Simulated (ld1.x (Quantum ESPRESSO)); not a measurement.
# Pseudopotential generation for europium: RRKJ, PBE, part 2 of 2

Task: generate the file, and judge it by its errors in other configurations, its logarithmic derivatives, its ghosts and its cutoff.

ld1.x (Quantum ESPRESSO) 7.5; PBE, scalar-relativistic. Earlier steps stand in the parts before.

### Step 3. Testing the new file in other configurations

File Eu.test.in:

```
 &input
   title='Eu', zed=63., rel=1, dft='PBE', iswitch=2,
   config='[Xe] 4f7 5d0 6s2 6p0'
 /
 &test
   file_pseudo='Eu.UPF', nconf=8,
   configts(1)='4f7 5s2 5p6 5d0 6s2 6p0',
   configts(2)='4f7 5s2 5p6 5d0 6s1 6p0',
   configts(3)='4f7 5s2 5p6 5d0 6s0 6p0',
   configts(4)='4f6 5s2 5p6 5d0 6s0 6p0',
   configts(5)='4f7 5s2 5p6 5d1 6s1 6p0',
   configts(6)='4f7 5s2 5p6 5d0 6s0 6p2',
   configts(7)='4f7 5s2 5p6 5d0 6s1.5 6p0',
   configts(8)='4f7 5s2 5p6 5d0 6s1 6p1'
 /
```

Launch:

```sh
$ ld1.x < Eu.test.in > Eu.test.out
```

Eu.test.out, the pseudopotential blocks:

```text
     ---------------------- Testing the pseudopotential ----------------------

     Eu
     scalar relativistic calculation

     atomic number is 63.00   valence charge is 17.00
     dft =PBE   lsd =0 sic =0 latt =0  beta=0.20 tr2=1.0E-14
     mesh =1261 r(mesh) = 100.16965 xmin = -7.00 dx = 0.01250

     n l     nl             e AE (Ry)        e PS (Ry)    De AE-PS (Ry)
     4 3     4F   1( 7.00)       -0.19965       -0.19965        0.00000
     1 0     5S   1( 2.00)       -3.28277       -3.28277        0.00001
     2 1     5P   1( 6.00)       -1.74730       -1.74730        0.00000
     3 2     5D   1( 0.00)       -0.11443       -0.11443       -0.00000
     2 0     6S   1( 2.00)       -0.26626       -0.28024        0.01398  !
     3 1     6P   1( 0.00)       -0.08792       -0.08856        0.00064

     eps = 6.2E-15  iter = 20

     Etot =  -21688.134426 Ry,  -10844.067213 Ha, -295082.101416 eV
     Etotps =  -187.540376 Ry,     -93.770188 Ha,   -2551.616806 eV

     Ekin =     198.706157 Ry,      99.353079 Ha,    2703.534995 eV
     Encl =    -380.297589 Ry,    -190.148795 Ha,   -5174.212297 eV
     Ehrt =     174.791212 Ry,      87.395606 Ha,    2378.155597 eV
     Ecxc =     -20.832310 Ry,     -10.416155 Ha,    -283.438010 eV
     Epseu=    -159.907847 Ry,     -79.953923 Ha,   -2175.657090 eV

     ---------------------- End of pseudopotential test ----------------------

     ---------------------- Testing the pseudopotential ----------------------

     Eu
     scalar relativistic calculation

     atomic number is 63.00   valence charge is 17.00
     dft =PBE   lsd =0 sic =0 latt =0  beta=0.20 tr2=1.0E-14
     mesh =1261 r(mesh) = 100.16965 xmin = -7.00 dx = 0.01250

     n l     nl             e AE (Ry)        e PS (Ry)    De AE-PS (Ry)
     4 3     4F   1( 7.00)       -0.65419       -0.66792        0.01373  !
     1 0     5S   1( 2.00)       -3.74202       -3.75470        0.01268  !
     2 1     5P   1( 6.00)       -2.20537       -2.21760        0.01223  !
     3 2     5D   1( 0.00)       -0.52385       -0.53243        0.00858  !
     2 0     6S   1( 1.00)       -0.62670       -0.65212        0.02543  !
     3 1     6P   1( 0.00)       -0.39243       -0.39793        0.00550  !

     eps = 4.3E-15  iter = 25

     Etot =  -21687.692061 Ry,  -10843.846031 Ha, -295076.082731 eV
     Etotps =  -187.078477 Ry,     -93.539238 Ha,   -2545.332347 eV
     dEtot_ae =       0.442365 Ry
     dEtot_ps =       0.461899 Ry,   Delta E=      -0.019534 Ry

     Ekin =     199.218307 Ry,      99.609154 Ha,    2710.503155 eV
     Encl =    -372.256402 Ry,    -186.128201 Ha,   -5064.806374 eV
     Ehrt =     167.104644 Ry,      83.552322 Ha,    2273.574511 eV
     Ecxc =     -20.547028 Ry,     -10.273514 Ha,    -279.556560 eV
     Epseu=    -160.597998 Ry,     -80.298999 Ha,   -2185.047079 eV

     ---------------------- End of pseudopotential test ----------------------

     ---------------------- Testing the pseudopotential ----------------------

     Eu
     scalar relativistic calculation

     atomic number is 63.00   valence charge is 17.00
     dft =PBE   lsd =0 sic =0 latt =0  beta=0.20 tr2=1.0E-14
     mesh =1261 r(mesh) = 100.16965 xmin = -7.00 dx = 0.01250

     n l     nl             e AE (Ry)        e PS (Ry)    De AE-PS (Ry)
     4 3     4F   1( 7.00)       -1.18690       -1.22130        0.03439  !
     1 0     5S   1( 2.00)       -4.28010       -4.31029        0.03019  !
     2 1     5P   1( 6.00)       -2.73905       -2.76749        0.02843  !
     3 2     5D   1( 0.00)       -1.00115       -1.02194        0.02079  !
     2 0     6S   1( 0.00)       -1.02646       -1.06896        0.04250  !
     3 1     6P   1( 0.00)       -0.72712       -0.74119        0.01407  !

     eps = 5.9E-15  iter = 19

     Etot =  -21686.866256 Ry,  -10843.433128 Ha, -295064.847080 eV
     Etotps =  -186.219141 Ry,     -93.109570 Ha,   -2533.640486 eV
     dEtot_ae =       1.268170 Ry
     dEtot_ps =       1.321235 Ry,   Delta E=      -0.053065 Ry

     Ekin =     199.919291 Ry,      99.959646 Ha,    2720.040523 eV
     Encl =    -362.761468 Ry,    -181.380734 Ha,   -4935.621209 eV
     Ehrt =     158.526370 Ry,      79.263185 Ha,    2156.861146 eV
     Ecxc =     -20.239224 Ry,     -10.119612 Ha,    -275.368675 eV
     Epseu=    -161.664110 Ry,     -80.832055 Ha,   -2199.552272 eV

     ---------------------- End of pseudopotential test ----------------------

     ---------------------- Testing the pseudopotential ----------------------

     Eu
     scalar relativistic calculation

     atomic number is 63.00   valence charge is 17.00
     dft =PBE   lsd =0 sic =0 latt =0  beta=0.20 tr2=1.0E-14
     mesh =1261 r(mesh) = 100.16965 xmin = -7.00 dx = 0.01250

     n l     nl             e AE (Ry)        e PS (Ry)    De AE-PS (Ry)
     4 3     4F   1( 6.00)       -2.43265       -2.47730        0.04465  !
     1 0     5S   1( 2.00)       -5.35666       -5.39751        0.04085  !
     2 1     5P   1( 6.00)       -3.74331       -3.77243        0.02913  !
     3 2     5D   1( 0.00)       -1.80639       -1.82123        0.01484  !
     2 0     6S   1( 0.00)       -1.63452       -1.71223        0.07770  !
     3 1     6P   1( 0.00)       -1.24859       -1.26990        0.02131  !

     eps = 4.0E-15  iter = 19

     Etot =  -21685.072764 Ry,  -10842.536382 Ha, -295040.445375 eV
     Etotps =  -184.388313 Ry,     -92.194156 Ha,   -2508.730800 eV
     dEtot_ae =       3.061663 Ry
     dEtot_ps =       3.152063 Ry,   Delta E=      -0.090401 Ry

     Ekin =     185.103234 Ry,      92.551617 Ha,    2518.457797 eV
     Encl =    -343.588127 Ry,    -171.794064 Ha,   -4674.754618 eV
     Ehrt =     141.789680 Ry,      70.894840 Ha,    1929.146876 eV
     Ecxc =     -18.964632 Ry,      -9.482316 Ha,    -258.026961 eV
     Epseu=    -148.728468 Ry,     -74.364234 Ha,   -2023.553893 eV

     ---------------------- End of pseudopotential test ----------------------

     ---------------------- Testing the pseudopotential ----------------------

     Eu
     scalar relativistic calculation

     atomic number is 63.00   valence charge is 17.00
     dft =PBE   lsd =0 sic =0 latt =0  beta=0.20 tr2=1.0E-14
     mesh =1261 r(mesh) = 100.16965 xmin = -7.00 dx = 0.01250

     n l     nl             e AE (Ry)        e PS (Ry)    De AE-PS (Ry)
     4 3     4F   1( 7.00)       -0.13039       -0.14392        0.01352  !
     1 0     5S   1( 2.00)       -3.20678       -3.21653        0.00975  !
     2 1     5P   1( 6.00)       -1.67672       -1.68457        0.00785  !
     3 2     5D   1( 1.00)       -0.07829       -0.08236        0.00407
     2 0     6S   1( 1.00)       -0.24265       -0.25863        0.01598  !
     3 1     6P   1( 0.00)       -0.07912       -0.08165        0.00253

     eps = 1.1E-15  iter = 25

     Etot =  -21687.975562 Ry,  -10843.987781 Ha, -295079.939950 eV
     Etotps =  -187.368639 Ry,     -93.684319 Ha,   -2549.280199 eV
     dEtot_ae =       0.158865 Ry
     dEtot_ps =       0.171737 Ry,   Delta E=      -0.012873 Ry

     Ekin =     199.073311 Ry,      99.536655 Ha,    2708.530372 eV
     Encl =    -381.574871 Ry,    -190.787435 Ha,   -5191.590592 eV
     Ehrt =     175.762815 Ry,      87.881408 Ha,    2391.374927 eV
     Ecxc =     -20.912501 Ry,     -10.456251 Ha,    -284.529078 eV
     Epseu=    -159.717393 Ry,     -79.858696 Ha,   -2173.065829 eV

     ---------------------- End of pseudopotential test ----------------------

     ---------------------- Testing the pseudopotential ----------------------

     Eu
     scalar relativistic calculation

     atomic number is 63.00   valence charge is 17.00
     dft =PBE   lsd =0 sic =0 latt =0  beta=0.20 tr2=1.0E-14
     mesh =1261 r(mesh) = 100.16965 xmin = -7.00 dx = 0.01250

     n l     nl             e AE (Ry)        e PS (Ry)    De AE-PS (Ry)
     4 3     4F   1( 7.00)       -0.38468       -0.40856        0.02389  !
     1 0     5S   1( 2.00)       -3.47462       -3.49474        0.02012  !
     2 1     5P   1( 6.00)       -1.93649       -1.95486        0.01837  !
     3 2     5D   1( 0.00)       -0.25182       -0.26337        0.01155  !
     2 0     6S   1( 0.00)       -0.36517       -0.39039        0.02523  !
     3 1     6P   1( 2.00)       -0.16672       -0.17342        0.00670  !

     eps = 8.1E-16  iter = 17

     Etot =  -21687.757352 Ry,  -10843.878676 Ha, -295076.971059 eV
     Etotps =  -187.131353 Ry,     -93.565676 Ha,   -2546.051760 eV
     dEtot_ae =       0.377074 Ry
     dEtot_ps =       0.409023 Ry,   Delta E=      -0.031949 Ry

     Ekin =     199.851064 Ry,      99.925532 Ha,    2719.112251 eV
     Encl =    -376.744093 Ry,    -188.372046 Ha,   -5125.864513 eV
     Ehrt =     171.416309 Ry,      85.708155 Ha,    2332.237697 eV
     Ecxc =     -20.685354 Ry,     -10.342677 Ha,    -281.438577 eV
     Epseu=    -160.969279 Ry,     -80.484640 Ha,   -2190.098617 eV

     ---------------------- End of pseudopotential test ----------------------

     ---------------------- Testing the pseudopotential ----------------------

     Eu
     scalar relativistic calculation

     atomic number is 63.00   valence charge is 17.00
     dft =PBE   lsd =0 sic =0 latt =0  beta=0.20 tr2=1.0E-14
     mesh =1261 r(mesh) = 100.16965 xmin = -7.00 dx = 0.01250

     n l     nl             e AE (Ry)        e PS (Ry)    De AE-PS (Ry)
     4 3     4F   1( 7.00)       -0.41607       -0.42226        0.00619  !
     1 0     5S   1( 2.00)       -3.50139       -3.50725        0.00586  !
     2 1     5P   1( 6.00)       -1.96562       -1.97135        0.00573  !
     3 2     5D   1( 0.00)       -0.30942       -0.31332        0.00390
     2 0     6S   1( 1.50)       -0.44062       -0.45979        0.01917  !
     3 1     6P   1( 0.00)       -0.23383       -0.23649        0.00266

     eps = 6.5E-16  iter = 20

     Etot =  -21687.958331 Ry,  -10843.979166 Ha, -295079.705522 eV
     Etotps =  -187.355944 Ry,     -93.677972 Ha,   -2549.107481 eV
     dEtot_ae =       0.176095 Ry
     dEtot_ps =       0.184432 Ry,   Delta E=      -0.008337 Ry

     Ekin =     198.938060 Ry,      99.469030 Ha,    2706.690189 eV
     Encl =    -376.474973 Ry,    -188.237486 Ha,   -5122.202947 eV
     Ehrt =     171.082308 Ry,      85.541154 Ha,    2327.693387 eV
     Ecxc =     -20.693791 Ry,     -10.346895 Ha,    -281.553369 eV
     Epseu=    -160.207549 Ry,     -80.103774 Ha,   -2179.734742 eV

     ---------------------- End of pseudopotential test ----------------------

     ---------------------- Testing the pseudopotential ----------------------

     Eu
     scalar relativistic calculation

     atomic number is 63.00   valence charge is 17.00
     dft =PBE   lsd =0 sic =0 latt =0  beta=0.20 tr2=1.0E-14
     mesh =1261 r(mesh) = 100.16965 xmin = -7.00 dx = 0.01250

     n l     nl             e AE (Ry)        e PS (Ry)    De AE-PS (Ry)
     4 3     4F   1( 7.00)       -0.29615       -0.30763        0.01148  !
     1 0     5S   1( 2.00)       -3.38281       -3.39269        0.00988  !
     2 1     5P   1( 6.00)       -1.84625       -1.85540        0.00915  !
     3 2     5D   1( 0.00)       -0.18669       -0.19254        0.00586  !
     2 0     6S   1( 1.00)       -0.32010       -0.33995        0.01985  !
     3 1     6P   1( 1.00)       -0.13127       -0.13523        0.00395

     eps = 4.0E-15  iter = 20

     Etot =  -21687.950856 Ry,  -10843.975428 Ha, -295079.603810 eV
     Etotps =  -187.342115 Ry,     -93.671058 Ha,   -2548.919329 eV
     dEtot_ae =       0.183571 Ry
     dEtot_ps =       0.198261 Ry,   Delta E=      -0.014690 Ry

     Ekin =     199.258243 Ry,      99.629121 Ha,    2711.046502 eV
     Encl =    -378.454173 Ry,    -189.227087 Ha,   -5149.131341 eV
     Ehrt =     173.025920 Ry,      86.512960 Ha,    2354.137574 eV
     Ecxc =     -20.747355 Ry,     -10.373678 Ha,    -282.282149 eV
     Epseu=    -160.424750 Ry,     -80.212375 Ha,   -2182.689915 eV

     ---------------------- End of pseudopotential test ----------------------
```

Energies count from the reference configuration 4f7 5s2 5p6 5d0 6s2 6p0; the error is all-electron less pseudo.

```csv
valence configuration,charge,ΔE all-electron (eV),error AE − PS (meV)
4f7 5s2 5p6 5d0 6s1 6p0,+1,6.019,-266
4f7 5s2 5p6 5d0 6s0 6p0,+2,17.254,-722
4f6 5s2 5p6 5d0 6s0 6p0,+3,41.656,-1230
4f7 5s2 5p6 5d1 6s1 6p0,0,2.161,-175
4f7 5s2 5p6 5d0 6s0 6p2,0,5.130,-435
4f7 5s2 5p6 5d0 6s1.5 6p0,+0.5,2.396,-113
4f7 5s2 5p6 5d0 6s1 6p1,0,2.498,-200
```

### Step 4. Scattering by logarithmic derivatives

Taken from the files of the generation run. The phase is arctan(r·u′/u) with u = r·R, unwrapped, with energies in Ry. A pole is an energy at which the radial function vanishes at the test radius. The pseudo phase is shifted by a multiple of π to meet the all-electron one at the reference energy. Levels narrower than the energy grid can be missing from the poles. The last column is the largest difference on the grid between −1 and +1 Ry.

| channel | radius (bohr) | reference (Ry) | poles AE | poles PS | window around the reference with phases within 0.05 rad (Ry) | largest difference near zero (rad) |
| --- | --- | --- | --- | --- | --- | --- |
| s | 3.16 | -3.28 | -3.25, 1.96 | -3.25, 1.62 | below -0.5 | 0.221 |
| p | 3.16 | -1.75 | -1.64, 3.12 | -1.64, 3.00 | below 0.6 | 0.060 |
| d | 3.16 | -0.11 | 0.54 | 0.54 | below 2.3 | 0.002 |
| f | 3.16 | -0.20 | -0.17, 3.04 | -0.17, 3.10 | below 4.4 | 0.003 |

Phases (rad) along the scan:

```tsv
E (Ry)	s AE	s PS	p AE	p PS
-5.00	1.414	1.414	1.419	1.419
-4.48	1.401	1.401	1.409	1.409
-3.96	1.382	1.382	1.396	1.396
-3.44	1.299	1.298	1.378	1.378
-2.92	-1.749	-1.750	1.351	1.351
-2.40	-1.793	-1.793	1.296	1.295
-1.88	-1.838	-1.839	0.607	0.606
-1.36	-1.908	-1.912	-1.728	-1.728
-0.84	-2.052	-2.067	-1.831	-1.832
-0.32	-2.501	-2.602	-1.945	-1.947
0.20	-3.855	-4.027	-2.191	-2.202
0.72	-4.431	-4.497	-3.083	-3.143
1.24	-4.603	-4.648	-4.186	-4.217
1.76	-4.688	-4.731	-4.493	-4.508
2.28	-4.746	-4.799	-4.613	-4.624
2.80	-4.797	-4.877	-4.681	-4.691
3.32	-4.854	-5.018	-4.730	-4.742
3.84	-4.936	-5.529	-4.773	-4.788
4.36	-5.102	-7.204	-4.819	-4.843
4.88	-5.705	-7.613	-4.879	-4.925
```

### Step 5. Plane-wave convergence, by spherical Bessel functions

This step uses the generator's waves and projectors in a separate script. Basis: spherical Bessel functions vanishing at 20 bohr, q² up to the cutoff; potential fixed at the reference.

All-electron valence levels (Ry): 5p -1.7473, 6p -0.0879, 5d -0.1144, 4f -0.1996, 5s -3.2828, 6s -0.2663. The lowest levels of each channel (Ry) by cutoff; the last column sums, over occupied levels, occupation times the distance from the level at 400 Ry. A positive value at high cutoff is not a bound level.

```tsv
cutoff (Ry)	p #1	p #2	d #1	f #1	s #1	s #2	Σ f·Δε (mRy)
8	-1.6754	-0.0827	-0.0914	0.0921	-3.0250	-0.2589	3032.4
21	-1.7296	-0.0872	-0.1144	0.0921	-3.2656	-0.2781	2187.7
50	-1.7472	-0.0885	-0.1144	0.0921	-3.2818	-0.2801	2045.1
90	-1.7473	-0.0885	-0.1144	0.0920	-3.2827	-0.2802	2042.4
180	-1.7473	-0.0885	-0.1144	-0.1982	-3.2828	-0.2802	10.7
200	-1.7473	-0.0885	-0.1144	-0.1984	-3.2828	-0.2802	9.2
260	-1.7473	-0.0885	-0.1144	-0.1996	-3.2828	-0.2802	0.8
350	-1.7473	-0.0885	-0.1144	-0.1997	-3.2828	-0.2802	0.0
400	-1.7473	-0.0885	-0.1144	-0.1997	-3.2828	-0.2802	0.0
```

The sum stays within 10 mRy from 200 Ry and within 1 mRy from 260 Ry. The sum leaves out empty levels, which can need more. Ghost test: no level below the all-electron spectrum of its channel (p, d, f, s tested).

### Step 6. Outcome

What follows sums up all 2 parts.

| quantity | value |
| --- | --- |
| cutoffs for 10 and 1 mRy, occupied levels | 200 Ry and 260 Ry |
| bound ghosts | none found |
| largest miss of a reference level | 190 meV (6s) |
| largest test error (AE − PS) | -1230 meV, for 4f6 5s2 5p6 5d0 6s0 6p0 |
| largest phase difference near zero energy, channels read | 0.221 rad |

Already in the reference configuration the 6s level is off by 190 meV; it has no partial wave or projector of its own. The worst unpolarised test, 4f6 5s2 5p6 5d0 6s0 6p0, is off by 1230 meV on 41.7 eV; by total energies transferability rates as poor. By its cutoff, 200 Ry for the looser tolerance, it is very hard. The slowest occupied level is 4f: taken alone it needs 230 Ry to come within 1 mRy, against 50 Ry for 5s. The Bessel-basis test finds no level below the valence levels. Near zero energy the largest phase difference among the channels read is 0.22 rad, in the s channel. These are tests on the free atom; a crystal test is still owed.

The run behind this needed 1.9 s on one thread of Arm Neoverse V2. The machine was shared with other jobs, which can slow a run.
